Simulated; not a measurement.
# NbTl3Te6: what a guessed cell relaxes into, part 2 of 2

The task: take a trial cell of NbTl3Te6 to zero force and stress.

DFT PBE, scalar-relativistic, plane waves, PAW. The steps go on from the part before.

## 4. Final relaxation

The input, input.yaml:

```yaml
crystal:
  lattice:
    - [0.0, 5.81482551, 5.81482551]
    - [5.81482551, 0.0, 5.81482551]
    - [5.81482551, 5.81482551, 0.0]
  atoms:
    - { symbol: Nb, position: [0.0, 0.0, 0.0] }
    - { symbol: Tl, position: [0.75, 0.75, 0.75] }
    - { symbol: Tl, position: [0.25, 0.25, 0.25] }
    - { symbol: Tl, position: [0.5, 0.5, 0.5] }
    - { symbol: Te, position: [0.76590151, 0.23409849, 0.23409849] }
    - { symbol: Te, position: [0.23409849, 0.23409849, 0.76590151] }
    - { symbol: Te, position: [0.23409849, 0.76590151, 0.76590151] }
    - { symbol: Te, position: [0.23409849, 0.76590151, 0.23409849] }
    - { symbol: Te, position: [0.76590151, 0.23409849, 0.76590151] }
    - { symbol: Te, position: [0.76590151, 0.76590151, 0.23409849] }
basis:
  ecutwfc: 420
kpoints:
  mp_grid: { grid: [6, 6, 6] }
hamiltonian:
  xc: pbe
scf:
  occupations: { method: gaussian, width: 0.1 }
output:
  forces: true
  stress: true
  eigenvalues: true
  write_density: true
  write_potential: true
  elf: true
  volumetric_format: npy
relax:
  adjacent_minimum: "off"
  f_tol: 0.01
  max_steps: 80
  cell: { stress_tol: 0.05 }
```

Started as:

```bash
$ dft run input.yaml --threads 1 --pin off --max-ram 2560MiB --backend cpu --events-out ev --progress --plain --runs-dir out
```

Log:

```text
Warning: RAYON_NUM_THREADS=1 ignored (pool sized by the plan → 1); use --threads N
Engine: dft, x86_64-unknown-linux-gnu
Pseudopotentials: kind: paw
Pseudopotential: Nb, paw, valence charge 13, recommended cutoff 420 eV (normal), Nb.paw
Pseudopotential: Tl, paw, valence charge 13, recommended cutoff 420 eV (normal), Tl.paw
Pseudopotential: Te, paw, valence charge 16, recommended cutoff 420 eV (normal), Te.paw
Functional definition: PBE
  parameter kappa = 0.804
  parameter beta = 0.06672455060314922
  exchange = pbe_x(kappa = kappa, mu = beta*pi^2/3)
  correlation = pbe_c(beta = beta)
Crystal: 10 atoms, lattice volume = 393.224 Å³
Basis set: ecut = 420 eV, 7727 PW (Γ), exchange–correlation on 120×120×120 points (8 copies of the dense FFT grid, shifted against one another)
Bands: 89, of which v1, the nominal top of the filled ones, is band 74 counted from 1 (73 counted from 0)
Symmetry: 48 space group operations
Space group: Fm-3m (ITA 225), of the structure as read, at distance tolerance 7.3e-5 Å
k-points: 16 of 216
Non-local potential: Nb, projectors of the file, l = 0: 3, l = 1: 2, l = 2: 2, l = 3: 1
Non-local potential: Tl, projectors of the file, l = 0: 2, l = 1: 2, l = 2: 2, l = 3: 1
Non-local potential: Te, projectors of the file, l = 0: 2, l = 1: 2, l = 2: 2, l = 3: 2
PAW form: soft (Blöchl's): semilocal exchange-correlation on the pseudo side does not see the compensation charge
PAW one-centre angular grid: Nb, 590 points (default); XC on 64 Gauss nodes
PAW one-centre angular grid: Tl, 590 points (default); XC on 64 Gauss nodes
PAW one-centre angular grid: Te, 590 points (default); XC on 64 Gauss nodes
Initial density: superposition of atomic densities (neutral atoms: chi_scale 0, normalization atom), corrected by the library's trained network
Initial wavefunctions: pseudopotential atomic-orbital guess
Functional: x = pbe(κ = 0.804, μ = 0.2195149727645171), c = pbe(β = 0.06672455060314922)
SCF iter   1: F=—  HF=-80763.571316 eV  |F-HF|=—  |Δ(HF+E_count)|=         —  Δρ=2.62e-3  dr2=9.48e-2  ethr=1.77e-3  ⟨swp⟩=6.8  Hψ=5308  notcnv=0  defer=10
preconditioner: auto → LDOS  [metal: Δε(μ)=0.011 eV  Ē_g=9.350 eV  σ=0.100 eV  W_gap=0.06  n_scr=64 (ndim 8)  ℏωp=16.7 eV  f_vac=0.038  D(μ)=10.28/eV (n_scr^D=64)  β→1.0]
SCF iter   2: F=—  HF=-80763.588966 eV  |F-HF|=—  |Δ(HF+E_count)|=   1.77e-2  Δρ=3.42e-3  dr2=1.62e-1  ethr=6.40e-5  ⟨swp⟩=2.1  Hψ=2441  notcnv=0  defer=39
SCF iter   3: F=—  HF=-80763.573677 eV  |F-HF|=—  |Δ(HF+E_count)|=   1.53e-2  Δρ=4.75e-4  dr2=1.88e-3  ethr=6.40e-5  ⟨swp⟩=2.0  Hψ=1734  notcnv=0  defer=39
SCF iter   4: F=—  HF=-80763.573615 eV  |F-HF|=—  |Δ(HF+E_count)|=   6.22e-5  Δρ=1.57e-4  dr2=1.21e-4  ethr=1.27e-6  ⟨swp⟩=2.0  Hψ=2469  notcnv=0  defer=39
SCF iter   5: F=—  HF=-80763.573594 eV  |F-HF|=—  |Δ(HF+E_count)|=   2.06e-5  Δρ=4.55e-5  dr2=7.46e-6  ethr=8.20e-8  ⟨swp⟩=2.0  Hψ=2493  notcnv=0  defer=39
SCF iter   6: F=—  HF=-80763.573544 eV  |F-HF|=—  |Δ(HF+E_count)|=   5.01e-5  Δρ=1.36e-5  dr2=1.05e-6  ethr=5.04e-9  ⟨swp⟩=2.0  Hψ=2583  notcnv=0  defer=19
SCF iter   7: F=-80763.573544 eV  HF=-80763.573544 eV  |F-HF|=1.41e-8  |Δ(HF+E_count)|=   2.35e-7  Δρ=4.55e-6  dr2=9.46e-8  ethr=6.76e-11  ⟨swp⟩=14.6  Hψ=11670  notcnv=0
SCF 1 converged in 7 iterations: F = -80763.573544 eV  dr2 = 9.46e-8
relax step   1: F+E_penalty+E_count = -80763.57354420 eV  Δ(F+E_penalty+E_count) = +0.000e0 eV  max|allowed force component| = 2.377e-1 eV/Å  Δτ_max = 0.0000 Å  P = +0.103 GPa  Ω = 393.224 Å³  (7 SCF iters, dr2 threshold 1.00e-7 eV, accepted)
[... 12 lines left out ...]
relax step   2: F+E_penalty+E_count = -80763.58811164 eV  Δ(F+E_penalty+E_count) = -1.457e-2 eV  max|allowed force component| = 9.639e-2 eV/Å  Δτ_max = 0.0330 Å  P = -0.368 GPa  Ω = 392.248 Å³  energy of the carried Pulay correction = +1.436e-4 eV  (6 SCF iters, dr2 threshold 1.00e-6 eV, accepted)
[... 10 lines left out ...]
relax step   3: F+E_penalty+E_count = -80763.59394618 eV  Δ(F+E_penalty+E_count) = -5.835e-3 eV  max|allowed force component| = 7.043e-3 eV/Å  Δτ_max = 0.0042 Å  P = -0.092 GPa  Ω = 389.401 Å³  energy of the carried Pulay correction = +5.662e-4 eV  (5 SCF iters, dr2 threshold 5.81e-7 eV, accepted)
[... 9 lines left out ...]
relax step   4: F+E_penalty+E_count = -80763.59458229 eV  Δ(F+E_penalty+E_count) = -6.361e-4 eV  max|allowed force component| = 1.393e-3 eV/Å  Δτ_max = 0.0015 Å  P = +0.000 GPa  Ω = 387.887 Å³  energy of the carried Pulay correction = +7.930e-4 eV  (5 SCF iters, dr2 threshold 2.11e-8 eV, accepted)
[... 10 lines left out ...]
relax step   5: F+E_penalty+E_count = -80763.59373757 eV  Δ(F+E_penalty+E_count) = +8.447e-4 eV  max|allowed force component| = 1.404e-3 eV/Å  Δτ_max = 0.0000 Å  P = +0.000 GPa  Ω = 387.887 Å³  stress off target by 2.91e-4 GPa  SCF on the basis re-selected at this cell (its energy is not comparable with the rows above)  (5 SCF iters)
basis re-selected at this cell: Δ(F+E_penalty+E_count) = +8.447e-4 eV, ΔP = +0.000 GPa vs the last step (what re-selecting the basis moved, of the pressure what is left beyond the Pulay correction that the steps carried, after the strain that the cell walked since its last selection, with what the two solves' SCF thresholds leave and, on support functions, any second-order correction that the steps lacked; it is no measure of the basis error at this ecutwfc). This SCF's stress stands 2.91e-4 GPa from its target on what of the cell is left free (relax.cell.stress_tol is 5.00e-2 GPa) and its largest allowed force component is 1.40e-3 eV/Å (relax.f_tol is 1.00e-2 eV/Å): within both
SCF converged after 5 iterations
Free energy (F): -80763.593738 eV
Harris-Foulkes:  -80763.593738 eV  (|F-HF|=1.46e-11)
Internal energy: -80763.544853 eV  (E = F + TS)
E sigma→0 (E₀):  -80763.569295 eV
Entropy (-TS):   -0.048885 eV (-4.888 meV/atom)
Fermi energy:    6.381999 eV
--- Per-component energies (eV) ---
  E_band       = -2079.175161
  E_kinetic    = 2466.441019
  E_local      = -13869.188112  (includes V_loc(G=0)·N_el)
  E_nonlocal   = -788.501399
  E_hartree    = 7284.289111
  E_xc         = -1606.295959
  E_vxc        = -1253.562171  (∫ρ·V_xc dr)
  E_paw        = -61538.165486  (= ΣΔE_a)
  E_vpaw       = -3202.941985  (= ΣTr[D̂ρ^β])
  E_aug_tail   = -0.000929  (compensation charges beyond the density's cutoff)
  E_ewald      = -12712.123098
  E_smearing   = -0.048885  (= −TS)
  E_closure    = 0.000000  (closes the sum)
  Σ components = -80763.593738   (vs F -80763.593738, Δ=0.00e0)
--- Forces (eV/Å), atoms counted from 1 ---
  atom   1  Nb     0.00000000    -0.00000000    -0.00000000
  atom   2  Tl     0.00000000     0.00000000     0.00000000
  atom   3  Tl    -0.00000000    -0.00000000    -0.00000000
  atom   4  Tl     0.00000000    -0.00000000     0.00000000
  atom   5  Te     0.00140374    -0.00000000    -0.00000000
  atom   6  Te     0.00000000     0.00000000     0.00140374
  atom   7  Te    -0.00140374     0.00000000     0.00000000
  atom   8  Te     0.00000000     0.00140374    -0.00000000
  atom   9  Te    -0.00000000    -0.00140374    -0.00000000
  atom  10  Te    -0.00000000    -0.00000000    -0.00140374
  max |Σ_I F_I| component: 2.17e-18 eV/Å
--- Stress (GPa, compression-positive) ---
        0.000291       0.000000       0.000000
        0.000000       0.000291      -0.000000
        0.000000      -0.000000       0.000291
  P = ⅓ Tr σ = 0.0003 GPa (0.003 kbar)
--- Band table (eV; the first three rows and the last of 16) ---
  k-point 0: bands = ["-49.2823", "-29.8506", "-29.8506", "-29.8506", "-29.8425", "-29.8423", "-29.8423", "-29.8200", "-29.8200", "-29.8200", "-29.8176", "-29.8176", "-29.8176", "-29.8167", "-29.8167", "-29.8167", "-29.8140", "-29.8140", "-29.8140", "-29.8034", "-29.8025", "-29.8025", "-29.8025", "-29.8023", "-29.8023", "-29.8021", "-29.8021", "-29.8012", "-29.8012", "-29.8012", "-29.7996", "-25.3382", "-25.3382", "-25.3382", "-5.0114", "-5.0114", "-4.9138", "-4.8884", "-4.8884", "-4.8884", "-4.8685", "-4.8685", "-4.8685", "-4.8656", "-4.8656", "-4.8635", "-4.8635", "-4.6341", "-4.6341", "-4.6341", "-3.7824", "-3.7824", "-3.7824", "-3.3236", "-3.3236", "-0.2293", "1.1772", "1.2464", "3.1334", "3.1334", "3.1334", "3.1566", "3.1566", "3.1566", "4.0517", "4.0517", "5.2454", "5.7441", "5.7441", "5.7441", "6.0332", "6.0332", "6.0332", "6.7062", "6.7062", "6.7062", "6.9287", "6.9287", "6.9287", "10.0787", "10.0787", "10.0787", "10.3816", "10.3816", "10.4393", "10.4393", "10.4393", "10.5419", "10.5419"]
[... 3 lines left out ...]
--- Relaxed structure (4 steps of the walk, 4 accepted, 1 SCFs on fresh bases) ---
  F+E_penalty+E_count = -80763.59373757 eV   max|allowed force component| = 1.404e-3 eV/Å   (the final SCF, on the basis selected at the relaxed cell)
  cell:  # Å, volume = 387.8873 Å³
    - [-7.006136545231441e-35, 5.788399590653064, 5.788399590653064]
    - [5.788399590653064, -1.560457685074274e-34, 5.788399590653064]
    - [5.788399590653064, 5.788399590653064, 2.133687038775028e-34]
  atoms:
    - { symbol: Nb, position: [8.390466348120493e-20, -1.584865865756095e-19, -7.271737501704433e-20] }
    - { symbol: Tl, position: [0.7500000000000002, 0.7500000000000002, 0.7500000000000002] }
    - { symbol: Tl, position: [0.25, 0.25, 0.25] }
    - { symbol: Tl, position: [0.5, 0.5, 0.5] }
    - { symbol: Te, position: [0.7632962555654499, 0.23670374443455017, 0.2367037444345501] }
    - { symbol: Te, position: [0.23670374443455017, 0.23670374443455017, 0.7632962555654499] }
    - { symbol: Te, position: [0.23670374443455, 0.76329625556545, 0.7632962555654501] }
    - { symbol: Te, position: [0.23670374443455017, 0.7632962555654499, 0.2367037444345501] }
    - { symbol: Te, position: [0.76329625556545, 0.23670374443455, 0.7632962555654501] }
    - { symbol: Te, position: [0.76329625556545, 0.76329625556545, 0.23670374443455] }
```

It took 85 s on 1 thread of INTEL XEON PLATINUM 8581C at 2.10GHz (Emerald Rapids), shared host; peak memory 0.96 GiB.

The steps of the relaxation:

| step | E - E(step 1) (eV/cell) | largest force component (eV/Å) | pressure (GPa) | volume (Å³) |
| --- | --- | --- | --- | --- |
| 1 | 0.0000 | 0.2377 | 0.10 | 393.22 |
| 2 | -0.0146 | 0.0964 | -0.37 | 392.25 |
| 3 | -0.0204 | 0.0070 | -0.09 | 389.40 |
| 4 | -0.0210 | 0.0014 | 0.00 | 387.89 |
| 5 | -0.0202 | 0.0014 | 0.00 | 387.89 |

Step 1 is the start. Step 5 repeats the geometry before it on a plane-wave basis chosen anew for that cell, so its energy need not be comparable with the rows above.

Lengths and angles in the start's conventional setting:

|  | before | after | change |
| --- | --- | --- | --- |
| a (Å) | 11.630 | 11.577 | -0.5 % |
| b (Å) | 11.630 | 11.577 | -0.5 % |
| c (Å) | 11.630 | 11.577 | -0.5 % |
| volume (Å³/atom) | 39.32 | 38.79 | -1.4 % |
| shortest distance (Å) | 2.722 | 2.740 | +0.7 % |
| space group (0.01 Å) | Fm-3m | Fm-3m | same |

Forces and stress were held to the start's 48 operations: a distortion of lower symmetry was not tested.

Axes a, b and c in the maps are those of this run's conventional cell (a, b, c = 11.577, 11.577, 11.577 Å).

Density in a lattice plane of the grid's cell (edges 11.58 and 11.58 Å, at 0.000 of the third edge), which holds Nb and Tl and Te.

Ten even steps from '0' (0.01 e/Å³) to '9' (15.40 e/Å³):
```
210001200001210000210001
000000000000000000000000
000000000000000000000000
520000000000100000000002
940000000004940000000004
100000000002520000000000
000000000000000000000000
000000000000000000000000
210000210001210001200001
520002970002220007920002
210000210001210001200001
000000000000000000000000
000000000000000000000000
100000000002520000000000
940000000004940000000004
520000000000100000000002
000000000000000000000000
000000000000000000000000
210001200001210000210001
220007920002520002970002
```
Columns run along the first of these edges and rows up along the second, over one cell in 24 and 20 even steps from the bottom left corner. Atoms in the plane (fractional): Nb at (0.00, 0.00), Nb at (0.50, 0.50), Tl at (0.00, 0.50), Tl at (0.50, 1.00), Te at (0.24, 1.00), Te at (0.74, 0.50), Te at (0.00, 0.24), Te at (0.50, 0.74), Te at (0.26, 0.50), Te at (0.76, 1.00), Te at (0.00, 0.76), Te at (0.50, 0.26).

ELF in the same plane.

Ten even steps from ' ' (0.01) to '@' (0.78):
```
@@%%::****----**##----==::==----##**----****::%%
==--::==####%%%%++..::------::..++%%%%####==::--
**####--..==**==....==******==....==**==..--####
  --**##..      ..**%%**==**%%**..      ..##**--
  ..**%%--      --%%**..  ..**%%--      --%%**..
==**%%**..      ..##**--  --**##..      ..**%%**
****==....==**==..--####**####--..==**==....==**
----::..++%%%%####==::--==--::==####%%%%++..::--
::==----##**----****::%%@@%%::****----**##----==
  ..==--##--    ++##++@@  @@++##++    --##--==..
::==----##**----****::%%@@%%::****----**##----==
----::..++%%%%####==::--==--::==####%%%%++..::--
****==....==**==..--####**####--..==**==....==**
==**%%**..      ..##**--  --**##..      ..**%%**
  ..**%%--      --%%**..  ..**%%--      --%%**..
  --**##..      ..**%%**==**%%**..      ..##**--
**####--..==**==....==******==....==**==..--####
==--::==####%%%%++..::------::..++%%%%####==::--
@@%%::****----**##----==::==----##**----****::%%
  @@++##++    --##--==..  ..==--##--    ++##++@@
```
Columns run along the first of these edges and rows up along the second, over one cell in 24 and 20 even steps from the bottom left corner. Atoms in the plane (fractional): Nb at (0.00, 0.00), Nb at (0.50, 0.50), Tl at (0.00, 0.50), Tl at (0.50, 1.00), Te at (0.24, 1.00), Te at (0.74, 0.50), Te at (0.00, 0.24), Te at (0.50, 0.74), Te at (0.26, 0.50), Te at (0.76, 1.00), Te at (0.00, 0.76), Te at (0.50, 0.26).

Both are smooth fields of the valence electrons: close to the nuclei they are not physical.

The highest ELF values outside the cores: 0.73 beside Te, off the lines to its neighbours, 1.4 Å from Te.

## 5. Changed: accuracy medium

The input, input.yaml:

```yaml
crystal:
  lattice:
    - [0.0, 5.7883995907, 5.7883995907]
    - [5.7883995907, 0.0, 5.7883995907]
    - [5.7883995907, 5.7883995907, 0.0]
  atoms:
    - { symbol: Nb, position: [0.0, 0.0, 0.0] }
    - { symbol: Tl, position: [0.75, 0.75, 0.75] }
    - { symbol: Tl, position: [0.25, 0.25, 0.25] }
    - { symbol: Tl, position: [0.5, 0.5, 0.5] }
    - { symbol: Te, position: [0.7632962556, 0.2367037444, 0.2367037444] }
    - { symbol: Te, position: [0.2367037444, 0.2367037444, 0.7632962556] }
    - { symbol: Te, position: [0.2367037444, 0.7632962556, 0.7632962556] }
    - { symbol: Te, position: [0.2367037444, 0.7632962556, 0.2367037444] }
    - { symbol: Te, position: [0.7632962556, 0.2367037444, 0.7632962556] }
    - { symbol: Te, position: [0.7632962556, 0.7632962556, 0.2367037444] }
basis:
  ecutwfc: 420
kpoints:
  mp_grid: { grid: [6, 6, 6] }
hamiltonian:
  xc: pbe
scf:
  occupations: { method: gaussian, width: 0.1 }
output:
  forces: true
  eigenvalues: true
  stress: true
accuracy: medium
```

Started as:

```bash
$ dft run input.yaml --threads 1 --pin off --max-ram 2560MiB --backend cpu --events-out ev --progress --plain --runs-dir out
```

Log, cut to the lines that bear on the results:

```text
Warning: RAYON_NUM_THREADS=1 ignored (pool sized by the plan → 1); use --threads N
[...]
[... 5 set-up lines as earlier in the session ...]
[...]
Crystal: 10 atoms, lattice volume = 387.887 Å³
Basis set: ecut = 420 eV, 7631 PW (Γ), exchange–correlation on 120×120×120 points (8 copies of the dense FFT grid, shifted against one another)
Bands: 89, of which v1, the nominal top of the filled ones, is band 74 counted from 1 (73 counted from 0)
[... 2 set-up lines as earlier in the session ...]
k-points: 16 of 216
[...]
SCF converged after 7 iterations
Free energy (F): -80763.593738 eV
[...]
E sigma→0 (E₀):  -80763.569295 eV
Entropy (-TS):   -0.048885 eV (-4.888 meV/atom)
Fermi energy:    6.382046 eV
[...]
--- Forces (eV/Å), atoms counted from 1 ---
  atom   1  Nb    -0.00000000    -0.00000000    -0.00000000
  atom   2  Tl     0.00000000    -0.00000000     0.00000000
  atom   3  Tl    -0.00000000     0.00000000     0.00000000
  atom   4  Tl     0.00000000     0.00000000     0.00000000
  atom   5  Te     0.00139725    -0.00000000     0.00000000
  atom   6  Te     0.00000000     0.00000000     0.00139725
  atom   7  Te    -0.00139725     0.00000000    -0.00000000
  atom   8  Te     0.00000000     0.00139725     0.00000000
[...]
--- Stress (GPa, compression-positive) ---
        0.000286       0.000000       0.000000
       -0.000000       0.000286       0.000000
       -0.000000      -0.000000       0.000286
  P = ⅓ Tr σ = 0.0003 GPa (0.003 kbar)
--- Band table (eV; the first three rows and the last of 16) ---
[...]
```

It took 15 s on 1 thread of INTEL XEON PLATINUM 8581C at 2.10GHz (Emerald Rapids), shared host; peak memory 0.92 GiB.

| run | ending | energy change | pressure (GPa) | gap (eV) | force (eV/Å) | cycles | time |
| --- | --- | --- | --- | --- | --- | --- | --- |
| step 4 | converged | 0 | 0.0 | 0.00 | 0.00 | - | 85 s |
| variant | converged | 0.0 meV/atom | 0.0 | 0.00 | 0.00 | 7 | 15 s |

The changed input (accuracy level) leaves the energy the same to the digits printed.

## 6. Outcome

This closing draws on all 2 parts. Changes of volume or cell count from the first structure of part 1.

| quantity | value |
| --- | --- |
| symmetry at the end (tolerance 0.05 Å) | space group Fm-3m (No. 225) |
| conventional cell | a = 11.577 Å, b = 11.577 Å, c = 11.577 Å, α = 90.00°, β = 90.00°, γ = 90.00° |
| volume | 38.79 Å³/atom |
| energy over the elements | +0.09 eV/atom |
| gap on the mesh | none (metal) |

What this shows: The space group Fm-3m (No. 225) is kept, and the volume per atom shrinks by 1.4 % from the first guess. The formation energy is positive, so the separate elements lie lower. No finished test with a distortion of lower symmetry is shown, so the end may be a saddle point. The runs treat Te, Tl without spin-orbit coupling. Other magnetic orders were not searched.
